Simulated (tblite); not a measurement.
# IPEA1-xTB run of CH4TeZn (SMILES [CH3][Zn][TeH])

Aim: the vertical ionisation energy of CH4TeZn at IPEA1-xTB, from 2 runs. 

Program for the calculation: tblite 0.8.0.

20 further runs of the same task are left out: 20 set aside as unsound or not needed.

## (1) The molecule

The species is CH4TeZn (7 atoms), meant as a singlet with charge 0. SMILES: `[CH3][Zn][TeH]`. Geometry: relaxed at PBE0-D4/def2-TZVP.

Bond lengths: C1–Zn2 1.943 Å, Zn2–Te3 2.493 Å, C1–H4 1.092 Å, C1–H5 1.092 Å, C1–H6 1.092 Å, Te3–H7 1.660 Å. Angles: C1–Zn2–Te3 179.9°, Zn2–C1–H4 110.6°, Zn2–C1–H5 110.2°, Zn2–C1–H6 110.5°, Zn2–Te3–H7 88.5°, H4–C1–H5 108.4°, H4–C1–H6 108.6°, H5–C1–H6 108.4°.

## (2) Energy and forces at IPEA1-xTB

The input, run.py:

```python
"""IPEA1-xTB energy and gradient"""
import json
import numpy as np
from tblite.interface import Calculator

symbols = ["C", "Zn", "Te", "H", "H", "H", "H"]
numbers = np.array([6, 30, 52, 1, 1, 1, 1])
positions = np.array([
    [-1.251200, 0.536200, 0.247400],
    [0.549100, 0.044300, -0.294600],
    [2.858900, -0.582700, -0.991800],
    [-1.917500, 0.566200, -0.617000],
    [-1.642300, -0.193200, 0.960100],
    [-1.252900, 1.518800, 0.723600],
    [2.717200, -1.957700, -0.073300],
]) / 0.52917721

calc = Calculator("IPEA1-xTB", numbers, positions, charge=0, uhf=0)
calc.set("accuracy", 0.1)
calc.add("spin-polarization", 1.0)
sp = calc.singlepoint()

print(f"Energy: {sp.get('energy') * 627.5095:.8f} kcal/mol")
eps = np.atleast_2d(sp.get("orbital-energies")) * 27.211386
occ = np.atleast_2d(sp.get("orbital-occupations"))
filled = occ.sum(axis=0) if eps.shape[0] == 1 else occ[0]
homo = np.nonzero(filled > 0.5)[0].max()
print(f"HOMO {eps[0, homo]:.4f} eV")
if homo + 1 < eps.shape[1]:
    print(f"LUMO {eps[0, homo + 1]:.4f} eV, gap {eps[0, homo + 1] - eps[0, homo]:.4f} eV")
mu = sp.get("dipole") * 2.541746
print(f"Dipole moment: {np.linalg.norm(mu):.4f} D, components " + " ".join(f"{c:.4f}" for c in mu))
q = sp.get("charges")
g = sp.get("gradient")
print("atom     charge      dE/dx        dE/dy        dE/dz   (Eh/bohr)")
for i, s in enumerate(symbols):
    print(f"{s:<2}{i + 1:<3} {q[i]:9.4f} {g[i, 0]:12.7f} {g[i, 1]:12.7f} {g[i, 2]:12.7f}")
print(f"gradient norm {np.linalg.norm(g):.6f} Eh/bohr")
out = {k: np.asarray(sp.get(k)).tolist() for k in ("energy", "gradient", "charges", "dipole", "orbital-energies", "orbital-occupations")}
out.update(symbols=symbols, positions=(positions * 0.529177210903).tolist())
json.dump(out, open("results.json", "w"))
```

Started as:

```
python run.py
```

The log of the run:

```text
------------------------------------------------------------
  cycle        total energy    energy error   density error
------------------------------------------------------------
      1     -8.926766826258  -9.0282565E+00   3.8275262E-01
      2     -8.996911284333  -7.0144458E-02   1.7044500E-01
      3     -9.012665089656  -1.5753805E-02   1.6213861E-01
      4     -9.062615005123  -4.9949915E-02   1.4181035E-02
      5     -9.064023655906  -1.4086508E-03   2.9082024E-03
      6     -9.064034161339  -1.0505433E-05   6.5897940E-04
      7     -9.064034662377  -5.0103783E-07   2.6307810E-04
      8     -9.064034707031  -4.4654323E-08   2.5980317E-05
      9     -9.064034708669  -1.6371420E-09   8.2268927E-06
     10     -9.064034708903  -2.3416113E-10   5.1476729E-08
------------------------------------------------------------

 total:                                   0.010 sec
Energy: -5687.76788817 kcal/mol
HOMO -10.4545 eV
LUMO -6.2074 eV, gap 4.2472 eV
Dipole moment: 2.0704 D, components -1.9183 0.2944 0.7210
atom     charge      dE/dx        dE/dy        dE/dz   (Eh/bohr)
C 1     -0.1449    0.0236207   -0.0064592   -0.0071091
Zn2      0.2024   -0.0268249    0.0061045    0.0088115
Te3     -0.1768   -0.0029260    0.0189084   -0.0103400
H 4      0.0222    0.0023453   -0.0011022   -0.0041358
H 5      0.0219    0.0032573   -0.0036021    0.0009764
H 6      0.0224    0.0044109    0.0019412    0.0001886
H 7      0.0527   -0.0038832   -0.0157906    0.0116084
gradient norm 0.049280 Eh/bohr
```

Wall time 0.42 s (1 thread of Intel Xeon at 2.50GHz (Skylake/Cascade Lake), shared host).

## (3) The doublet cation at the same level

The input, calc.py:

```python
# IPEA1-xTB energy and gradient
import json
import numpy as np
from tblite.interface import Calculator
from tblite.interface import symbols_to_numbers

geometry = """
C     -1.251200     0.536200     0.247400
Zn     0.549100     0.044300    -0.294600
Te     2.858900    -0.582700    -0.991800
H     -1.917500     0.566200    -0.617000
H     -1.642300    -0.193200     0.960100
H     -1.252900     1.518800     0.723600
H      2.717200    -1.957700    -0.073300
"""
lines = [l.split() for l in geometry.strip().splitlines()]
symbols = [l[0] for l in lines]
numbers = np.array(symbols_to_numbers(symbols))
positions = np.array([l[1:4] for l in lines], float) / 0.5291772

tb = Calculator("IPEA1-xTB", numbers, positions, charge=1, uhf=1)
tb.set("verbosity", 0)
tb.set("accuracy", 0.1)
tb.add("spin-polarization", 1.0)
result = tb.singlepoint()

print(f"E(total): {result.get('energy') * 27.211386:.8f} eV")
eps = np.atleast_2d(result.get("orbital-energies")) * 27.211386
occ = np.atleast_2d(result.get("orbital-occupations"))
filled = occ.sum(axis=0) if eps.shape[0] == 1 else occ[0]
homo = np.nonzero(filled > 0.5)[0].max()
print(f"HOMO {eps[0, homo]:.4f} eV")
if homo + 1 < eps.shape[1]:
    print(f"LUMO {eps[0, homo + 1]:.4f} eV, gap {eps[0, homo + 1] - eps[0, homo]:.4f} eV")
mu = result.get("dipole") * 2.541746
print(f"Dipole moment: {np.linalg.norm(mu):.4f} D, components " + " ".join(f"{c:.4f}" for c in mu))
q = result.get("charges")
g = result.get("gradient")
print("atom     charge      dE/dx        dE/dy        dE/dz   (Eh/bohr)")
for i, s in enumerate(symbols):
    print(f"{s:<2}{i + 1:<3} {q[i]:9.4f} {g[i, 0]:12.7f} {g[i, 1]:12.7f} {g[i, 2]:12.7f}")
print(f"gradient norm {np.linalg.norm(g):.6f} Eh/bohr")
out = {k: np.asarray(result.get(k)).tolist() for k in ("energy", "gradient", "charges", "dipole", "orbital-energies", "orbital-occupations")}
out.update(symbols=symbols, positions=(positions * 0.529177210903).tolist())
json.dump(out, open("results.json", "w"))
```

Started as:

```
python calc.py
```

The log of the run:

```text
E(total): -233.78567856 eV
HOMO -15.7054 eV
LUMO -10.9162 eV, gap 4.7892 eV
Dipole moment: 6.2096 D, components 5.7498 -1.4370 -1.8533
atom     charge      dE/dx        dE/dy        dE/dz   (Eh/bohr)
C 1     -0.0803    0.0397046   -0.0102781   -0.0124153
Zn2      0.3457   -0.0120412    0.0015098    0.0047245
Te3      0.3324   -0.0128036    0.0234914   -0.0085347
H 4      0.0875   -0.0041950    0.0007090   -0.0011526
H 5      0.0852   -0.0032620   -0.0012876    0.0025804
H 6      0.0877   -0.0027047    0.0029242    0.0020142
H 7      0.1419   -0.0046980   -0.0170686    0.0127836
gradient norm 0.057703 Eh/bohr
```

Run time: 0.73 s. Hardware: 1 thread of Intel Xeon at 2.50GHz (Skylake/Cascade Lake), shared host.

## (4) Summary of results

Level: IPEA1-xTB.

| quantity | value |
| --- | --- |
| singlet CH4TeZn: total energy | -9.06403 Eh |
| singlet CH4TeZn: dipole moment | 2.07 D |
| singlet CH4TeZn: HOMO energy | -10.45 eV |
| singlet CH4TeZn: LUMO energy | -6.21 eV |
| singlet CH4TeZn: HOMO–LUMO gap | 4.25 eV |
| singlet CH4TeZn: largest force on an atom | 1.485 eV/Å |
| doublet cation: total energy | -8.59147 Eh |
| doublet cation: HOMO energy (as the program lists it) | -15.71 eV |
| doublet cation: LUMO energy (as the program lists it) | -10.92 eV |
| doublet cation: largest force on an atom | 2.204 eV/Å |
| vertical ionisation energy (to the doublet cation) | 12.859 eV |

In words: The vertical ionisation energy comes to 12.86 eV (1241 kJ/mol). The largest force (singlet CH4TeZn) is 1.49 eV/Å: the shape isn't a stationary point for this species at this level. xTB total energies overstate such differences by several eV unless an empirical shift is taken off; none is applied here. Mulliken charges (doublet cation) run from -0.08 on C1 to +0.35 on Zn2.
